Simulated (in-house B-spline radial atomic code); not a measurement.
**Ra⁶⁺: excited configurations**

Aim: the energies of several excited configurations of Ra⁶⁺ above a reference configuration, each from its own self-consistent run.

Method: non-relativistic PW91, spin-polarised, spherical fractional occupations, point nucleus, basis-set limit. Code: in-house B-spline radial atomic code version 1.

## Step 1: The atom as given

| Item | Value |
| --- | --- |
| element | radium (Z = 88) |
| charge | +6 |
| electrons | 82 |
| configuration | [Xe] 4f14 5d10 6s2 6p2 |
| Hamiltonian | non-relativistic |
| nucleus | point |

The outer shells:

[Xe] 4f14 5d10 6s2 6p2
```
[Xe] core
4f [↑↓][↑↓][↑↓][↑↓][↑↓][↑↓][↑↓]
5d [↑↓][↑↓][↑↓][↑↓][↑↓]
6s [↑↓]
6p [↑ ][↑ ][  ]
```

Where spins are not typed, each open shell is filled with up spins first.

Settings of the run:

```ini
Z = 88
electrons = 82.0
configuration = [Xe] 4f14 5d10 6s2 6p2
hamiltonian = nr
method = pw91,pw91
spin_polarised = True
```

The reference is known from an earlier run: -23092.360648 hartree in all. Up to eight levels, counted from the top:

```
orbital  occupation  energy (eV)  <r> (bohr)
5s down           1      -257.01      0.8187
  5p up           3      -213.72      0.8601
5p down           3      -213.46      0.8593
  5d up           5      -138.99      0.9763
5d down           5      -138.59      0.9728
  6s up           1      -85.643       1.741
6s down           1      -83.571       1.737
  6p up           2      -72.405       1.893
```

## Step 2: Run with [Xe] 4f14 5d10 6s1 6p3

Settings of the run:

```ini
Z = 88
electrons = 82.0
configuration = [Xe] 4f14 5d10 6s1 6p3
hamiltonian = nr
method = pw91,pw91
spin_polarised = True
```

From the run's result record (rounded, not every field):

```text
status: converged
iterations: 10
energy [hartree]: {"total": -23091.9842385, "kinetic": 23087.1434845, "nuclear": -54622.404429, "coulomb": 8848.47794942, "xc": -405.201243354}
orbitals [hartree, bohr; first row names the columns]:
  - ["name", "occ", "eps", "<r>"]
  - ["1s up", 1.0, -3367.4691, 0.017189]
  - ["1s down", 1.0, -3367.463, 0.017189]
  - ["2s up", 1.0, -579.80898, 0.072073]
  - ["2s down", 1.0, -579.80613, 0.072073]
  - ["2p up", 3.0, -560.09019, 0.060808]
  - ["2p down", 3.0, -560.08578, 0.060808]
  - ["3s up", 1.0, -145.08494, 0.18015]
  - ["3s down", 1.0, -145.08134, 0.18015]
  - ["3p up", 3.0, -135.53979, 0.17104]
  - ["3p down", 3.0, -135.53555, 0.17104]
  - ["3d up", 5.0, -117.70287, 0.14852]
  - ["3d down", 5.0, -117.69888, 0.14852]
  - ["4s up", 1.0, -36.944964, 0.38801]
  - ["4s down", 1.0, -36.938256, 0.38799]
  - ["4p up", 3.0, -32.62249, 0.38851]
  - ["4p down", 3.0, -32.615362, 0.38848]
  - ["4d up", 5.0, -24.589164, 0.38729]
  - ["4d down", 5.0, -24.581751, 0.38723]
  - ["5s up", 1.0, -9.4877939, 0.81905]
  - ["5s down", 1.0, -9.4684515, 0.81816]
  - ["5p up", 3.0, -7.8881967, 0.86024]
  - ["5p down", 3.0, -7.8666561, 0.85833]
  - ["4f up", 7.0, -13.54416, 0.3804]
  - ["4f down", 7.0, -13.536572, 0.3803]
  - ["5d up", 5.0, -5.1435032, 0.97718]
  - ["5d down", 5.0, -5.110261, 0.97005]
  - ["6s up", 1.0, -3.19228, 1.7357]
  - ["6p up", 3.0, -2.7029774, 1.8836]
sum_r [bohr^k]: {"-1": 620.7091, "1": 39.63512, "2": 38.36768}
energy_minus_base [hartree]: 0.376409548
```

Wall time 0.15 s (1 thread, shared host).

energy_minus_base is the energy less that of the reference run.

## Step 3: [Xe] 4f14 5d10 6s1 6p2 6f1

Settings of the run:

```ini
Z = 88
electrons = 82.0
configuration = [Xe] 4f14 5d10 6s1 6p2 6f1
hamiltonian = nr
method = pw91,pw91
spin_polarised = True
```

Main fields:

```text
status: converged
iterations: 10
energy [hartree]: {"total": -23090.3893379, "kinetic": 23085.5645453, "nuclear": -54604.6439194, "coulomb": 8833.61375163, "xc": -404.923715396}
orbitals [hartree, bohr; first row names the columns]:
  - ["name", "occ", "eps", "<r>"]
  - ["1s up", 1.0, -3367.6689, 0.017189]
  - ["1s down", 1.0, -3367.6642, 0.017189]
  - ["2s up", 1.0, -579.99998, 0.072073]
  - ["2s down", 1.0, -579.99764, 0.072073]
  - ["2p up", 3.0, -560.28242, 0.060808]
  - ["2p down", 3.0, -560.27901, 0.060808]
  - ["3s up", 1.0, -145.27052, 0.18015]
  - ["3s down", 1.0, -145.26659, 0.18014]
  - ["3p up", 3.0, -135.72553, 0.17104]
  - ["3p down", 3.0, -135.72124, 0.17104]
  - ["3d up", 5.0, -117.88891, 0.14852]
  - ["3d down", 5.0, -117.88511, 0.14852]
  - ["4s up", 1.0, -37.128733, 0.388]
  - ["4s down", 1.0, -37.123012, 0.38798]
  - ["4p up", 3.0, -32.806212, 0.38849]
  - ["4p down", 3.0, -32.800152, 0.38847]
  - ["4d up", 5.0, -24.772788, 0.38726]
  - ["4d down", 5.0, -24.766419, 0.38722]
  - ["5s up", 1.0, -9.6652116, 0.8188]
  - ["5s down", 1.0, -9.645877, 0.81792]
  - ["5p up", 3.0, -8.0650202, 0.85969]
  - ["5p down", 3.0, -8.0434718, 0.85796]
  - ["4f up", 7.0, -13.727413, 0.38035]
  - ["4f down", 7.0, -13.720587, 0.38027]
  - ["5d up", 5.0, -5.3167938, 0.97464]
  - ["5d down", 5.0, -5.2849761, 0.96877]
  - ["6s up", 1.0, -3.3132229, 1.7204]
  - ["6p up", 2.0, -2.8148768, 1.8651]
  - ["6f up", 1.0, -1.2025777, 3.2121]
sum_r [bohr^k]: {"-1": 620.5073, "1": 40.88798, "2": 45.84333}
energy_minus_base [hartree]: 1.97131019
```

Wall time 0.09 s (1 thread, shared host).

## Step 4: Run with [Kr] 4d9 4f14 5s2 5p6 5d10 6s2 6p2 7f1

Settings of the run:

```ini
Z = 88
electrons = 82.0
configuration = [Kr] 4d9 4f14 5s2 5p6 5d10 6s2 6p2 7f1
hamiltonian = nr
method = pw91,pw91
spin_polarised = True
```

Main fields:

```text
status: converged
iterations: 10
energy [hartree]: {"total": -23067.9761975, "kinetic": 23063.1711571, "nuclear": -54482.1465447, "coulomb": 8753.90697366, "xc": -402.907783478}
orbitals [hartree, bohr; first row names the columns]:
  - ["name", "occ", "eps", "<r>"]
  - ["1s up", 1.0, -3369.0881, 0.017189]
  - ["1s down", 1.0, -3369.0839, 0.017189]
  - ["2s up", 1.0, -581.42652, 0.072068]
  - ["2s down", 1.0, -581.38405, 0.072067]
  - ["2p up", 3.0, -561.71848, 0.060804]
  - ["2p down", 3.0, -561.68425, 0.060803]
  - ["3s up", 1.0, -146.5357, 0.1801]
  - ["3s down", 1.0, -146.51606, 0.18009]
  - ["3p up", 3.0, -136.99955, 0.17099]
  - ["3p down", 3.0, -136.97895, 0.17098]
  - ["3d up", 5.0, -119.1976, 0.14845]
  - ["3d down", 5.0, -119.16614, 0.14845]
  - ["4s up", 1.0, -38.190559, 0.38666]
  - ["4s down", 1.0, -38.124569, 0.38674]
  - ["4p up", 3.0, -33.867105, 0.38691]
  - ["4p down", 3.0, -33.800731, 0.38701]
  - ["4d up", 5.0, -25.836621, 0.38502]
  - ["4d down", 4.0, -25.769498, 0.38515]
  - ["4f up", 7.0, -14.791634, 0.37619]
  - ["4f down", 7.0, -14.733953, 0.37629]
  - ["5s up", 1.0, -10.194014, 0.8073]
  - ["5s down", 1.0, -10.172017, 0.80751]
  - ["5p up", 3.0, -8.5658077, 0.84507]
  - ["5p down", 3.0, -8.5442285, 0.84493]
  - ["5d up", 5.0, -5.7514192, 0.9486]
  - ["5d down", 5.0, -5.7273847, 0.94633]
  - ["6s up", 1.0, -3.509669, 1.6786]
  - ["6s down", 1.0, -3.4249301, 1.6743]
  - ["6p up", 2.0, -2.9915622, 1.8132]
  - ["7f up", 1.0, -0.83005196, 5.1953]
sum_r [bohr^k]: {"-1": 619.1153, "1": 43.57608, "2": 66.03939}
energy_minus_base [hartree]: 24.3844506
```

Wall time 0.11 s (1 thread, shared host).

Radial density 4πr²n(r) and radial functions P(r) = rR(r):

```
r (bohr)      4πr²n  4d down    6p up    7f up
 0.00197      16.94   0.0001   0.0028   0.0000
 0.00319      35.85   0.0006   0.0070   0.0000
 0.00516      66.47   0.0024   0.0167   0.0000
 0.00834      100.4   0.0092   0.0378   0.0000
  0.0135      113.9   0.0337   0.0780   0.0001
  0.0218      105.3   0.1117   0.1362   0.0005
  0.0353      132.9   0.3226   0.1733   0.0027
  0.0570      160.8   0.7297   0.0867   0.0119
  0.0922      136.6   1.0860  -0.1561   0.0423
   0.149      151.4   0.5315  -0.1981   0.1074
   0.241      97.92  -1.1252   0.2353   0.1608
   0.390      95.30  -1.7750   0.1694   0.0664
   0.630      34.44  -0.7511  -0.4929  -0.1791
    1.02      21.28  -0.0816   0.0728  -0.2479
    1.65      5.166  -0.0014   0.9085   0.1249
    2.66     0.7602   0.0000   0.4432   0.3441
    4.30     0.1225   0.0000   0.0348  -0.3456
    6.96     0.1446   0.0000   0.0001  -0.3802
    11.2  0.0004906   0.0000   0.0000  -0.0221
    18.2  6.143e-11   0.0000   0.0000   0.0000
```

On the record's full grid the radial density has clear maxima near r = 0.013, 0.057, 0.15, 0.31, 5.5 bohr.

X-ray form factor of the spherical density:

```
sinθ/λ (1/Å)  f (electrons)
           0         82.000
         0.1         78.534
         0.2         72.413
         0.3         65.010
         0.4         58.144
         0.6         46.880
         0.8         38.673
           1         32.619
         1.4         23.567
         1.8         17.611
         2.5         12.800
           4          7.102
           6          4.178
```

## Step 5: Configuration [Xe] 4f14 5d10 6s1 6p2 6d1

Settings of the run:

```ini
Z = 88
electrons = 82.0
configuration = [Xe] 4f14 5d10 6s1 6p2 6d1
hamiltonian = nr
method = pw91,pw91
spin_polarised = True
```

Main fields:

```text
status: converged
iterations: 10
energy [hartree]: {"total": -23091.2000768, "kinetic": 23086.3661441, "nuclear": -54615.0504468, "coulomb": 8842.57202483, "xc": -405.087798923}
orbitals [hartree, bohr; first row names the columns]:
  - ["name", "occ", "eps", "<r>"]
  - ["1s up", 1.0, -3367.5501, 0.017189]
  - ["1s down", 1.0, -3367.5455, 0.017189]
  - ["2s up", 1.0, -579.88382, 0.072073]
  - ["2s down", 1.0, -579.88024, 0.072073]
  - ["2p up", 3.0, -560.16529, 0.060808]
  - ["2p down", 3.0, -560.16094, 0.060808]
  - ["3s up", 1.0, -145.15918, 0.18015]
  - ["3s down", 1.0, -145.15577, 0.18015]
  - ["3p up", 3.0, -135.61398, 0.17104]
  - ["3p down", 3.0, -135.61015, 0.17104]
  - ["3d up", 5.0, -117.77684, 0.14852]
  - ["3d down", 5.0, -117.77291, 0.14852]
  - ["4s up", 1.0, -37.018619, 0.38801]
  - ["4s down", 1.0, -37.012481, 0.38798]
  - ["4p up", 3.0, -32.696122, 0.3885]
  - ["4p down", 3.0, -32.689593, 0.38847]
  - ["4d up", 5.0, -24.662755, 0.38728]
  - ["4d down", 5.0, -24.655792, 0.38723]
  - ["5s up", 1.0, -9.558621, 0.81878]
  - ["5s down", 1.0, -9.5396712, 0.81803]
  - ["5p up", 3.0, -7.9583565, 0.85975]
  - ["5p down", 3.0, -7.9375543, 0.85811]
  - ["4f up", 7.0, -13.617764, 0.38038]
  - ["4f down", 7.0, -13.610588, 0.38028]
  - ["5d up", 5.0, -5.2107164, 0.97548]
  - ["5d down", 5.0, -5.1798301, 0.96923]
  - ["6s up", 1.0, -3.2338506, 1.7315]
  - ["6p up", 2.0, -2.7422676, 1.8779]
  - ["6d up", 1.0, -1.9557679, 2.2587]
sum_r [bohr^k]: {"-1": 620.6256, "1": 39.97908, "2": 40.01437}
energy_minus_base [hartree]: 1.1605713
```

Wall time 0.09 s (1 thread, shared host).

## Step 6: Configuration [Kr] 4d10 4f14 5s2 5p5 5d10 6s2 6p2 7s1

Settings of the run:

```ini
Z = 88
electrons = 82.0
configuration = [Kr] 4d10 4f14 5s2 5p5 5d10 6s2 6p2 7s1
hamiltonian = nr
method = pw91,pw91
spin_polarised = True
```

Main fields:

```text
status: converged
iterations: 10
energy [hartree]: {"total": -23085.8763197, "kinetic": 23081.0568838, "nuclear": -54568.9709147, "coulomb": 8806.27024668, "xc": -404.232535406}
orbitals [hartree, bohr; first row names the columns]:
  - ["name", "occ", "eps", "<r>"]
  - ["1s up", 1.0, -3368.0862, 0.017189]
  - ["1s down", 1.0, -3368.0752, 0.017189]
  - ["2s up", 1.0, -580.39335, 0.072072]
  - ["2s down", 1.0, -580.38779, 0.072072]
  - ["2p up", 3.0, -560.68015, 0.060807]
  - ["2p down", 3.0, -560.67109, 0.060807]
  - ["3s up", 1.0, -145.6528, 0.18014]
  - ["3s down", 1.0, -145.64612, 0.18014]
  - ["3p up", 3.0, -136.10932, 0.17104]
  - ["3p down", 3.0, -136.10116, 0.17104]
  - ["3d up", 5.0, -118.27376, 0.14851]
  - ["3d down", 5.0, -118.26581, 0.14851]
  - ["4s up", 1.0, -37.496021, 0.38792]
  - ["4s down", 1.0, -37.483626, 0.38788]
  - ["4p up", 3.0, -33.173699, 0.3884]
  - ["4p down", 3.0, -33.160394, 0.38834]
  - ["4d up", 5.0, -25.140136, 0.38712]
  - ["4d down", 5.0, -25.126084, 0.38702]
  - ["4f up", 7.0, -14.094587, 0.38001]
  - ["4f down", 7.0, -14.079758, 0.37977]
  - ["5s up", 1.0, -9.958428, 0.8139]
  - ["5s down", 1.0, -9.906284, 0.81386]
  - ["5p up", 3.0, -8.3452714, 0.85284]
  - ["5p down", 2.0, -8.2932257, 0.85261]
  - ["5d up", 5.0, -5.5616467, 0.9599]
  - ["5d down", 5.0, -5.5083501, 0.95827]
  - ["6s up", 1.0, -3.3852331, 1.6923]
  - ["6s down", 1.0, -3.2930913, 1.6893]
  - ["6p up", 2.0, -2.8724289, 1.8334]
  - ["7s up", 1.0, -1.6421837, 3.1008]
sum_r [bohr^k]: {"-1": 620.1019, "1": 41.3418, "2": 46.40727}
energy_minus_base [hartree]: 6.48432835
```

Run time: 0.09 s. Hardware: 1 thread, shared host.

## Step 7: All configurations in order

| net move | configuration | 2|M_S|+1 | energy above the reference (eV) | largest <r> (bohr) |
| --- | --- | --- | --- | --- |
| 6s → 6p | [Xe] 4f14 5d10 6s1 6p3 | 5 | 10.243 | 1.88 |
| 6s → 6d | [Xe] 4f14 5d10 6s1 6p2 6d1 | 5 | 31.581 | 2.26 |
| 6s → 6f | [Xe] 4f14 5d10 6s1 6p2 6f1 | 5 | 53.642 | 3.21 |
| 5p → 7s | [Kr] 4d10 4f14 5s2 5p5 5d10 6s2 6p2 7s1 | 5 | 176.45 | 3.10 |
| 4d → 7f | [Kr] 4d9 4f14 5s2 5p6 5d10 6s2 6p2 7f1 | 5 | 663.53 | 5.20 |

The lowest of them is 6s → 6p at 10.243 eV and the highest 4d → 7f at 663.53 eV. 2 of them lie more than 60 % above minus the reference's highest level (72.405 eV), in the range where a state can decay by emitting an electron. The reference has 2|M_S|+1 = 3; 5 of the configurations differ from it in spin. These are spherical averages at the typed spins, not spectroscopic levels.
